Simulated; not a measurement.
# YSi2Ru2: the cost of one run

Program: an electronic-structure code. Level of theory: DFT PBE, scalar-relativistic, plane waves, PAW. These are calculated values, not measurements.

The COD entry's cell or inner coordinates are ideal or old and differ from later refinements, so a difference from it is no clean test against experiment.

## (1) Starting point

The structure is tetragonal, space group I4/mmm (No. 139). Conventional cell: a = 4.156 Å, b = 4.156 Å, c = 9.537 Å, α = 90.00°, β = 90.00°, γ = 90.00°. Y (site symmetry 4/mmm) has 8 Ru at 3.16 Å and 10 Si at 3.17 to 3.58 Å as nearest neighbours. Around Si (site symmetry 4mm) lie 1 Si at 2.38 Å and 4 Ru at 2.40 Å and 4 Y at 3.17 Å. Ru (site symmetry -4m2) has 4 Si at 2.40 Å as nearest neighbours.

Coordinates:

```cif
data_structure
_symmetry_space_group_name_H-M 'P 1'
_symmetry_Int_Tables_number 1
_cell_length_a 5.6012
_cell_length_b 5.6012
_cell_length_c 5.6012
_cell_angle_alpha 136.450
_cell_angle_beta 136.450
_cell_angle_gamma 63.285
_cell_volume 82.35
loop_
_atom_site_label
_atom_site_type_symbol
_atom_site_fract_x
_atom_site_fract_y
_atom_site_fract_z
_atom_site_occupancy
Y1 Y 0.00000 0.00000 0.00000 1
Si1 Si 0.37500 0.37500 0.00000 1
Si2 Si 0.62500 0.62500 0.00000 1
Ru1 Ru 0.75000 0.25000 0.50000 1
Ru2 Ru 0.25000 0.75000 0.50000 1
```

Source of the structure: the Crystallography Open Database.

(A quick probe on a coarse mesh, which set the mesh and smearing, is not shown.)

## (3) Rough relaxation on the coarse mesh

File input.yaml:

```yaml
crystal:
  lattice:
    - [-2.07785, 2.07785, 4.76855]
    - [2.07785, -2.07785, 4.76855]
    - [2.07785, 2.07785, -4.76855]
  atoms:
    - { symbol: "Y", position: [0.0, 0.0, 0.0] }
    - { symbol: Si, position: [0.375, 0.375, 0.0] }
    - { symbol: Si, position: [0.625, 0.625, 0.0] }
    - { symbol: Ru, position: [0.75, 0.25, 0.5] }
    - { symbol: Ru, position: [0.25, 0.75, 0.5] }
basis:
  ecutwfc: 420
kpoints:
  mp_grid: { grid: [6, 6, 6] }
hamiltonian:
  xc: pbe
scf:
  occupations: { method: gaussian, width: 0.1 }
output:
  forces: true
  stress: true
  eigenvalues: true
relax:
  adjacent_minimum: "off"
  f_tol: 0.05
  max_steps: 80
  cell: { stress_tol: 0.5 }
```

On the command line:

```console
> dft run input.yaml --threads 2 --pin off --max-ram 4096MiB --backend cpu --events-out ev --progress --plain --runs-dir out
```

Q: Estimate wall time and peak memory on 2 threads of Intel Xeon 6975P-C (Granite Rapids), shared host.

About 7.6 s, with a peak of 0.5 GiB.
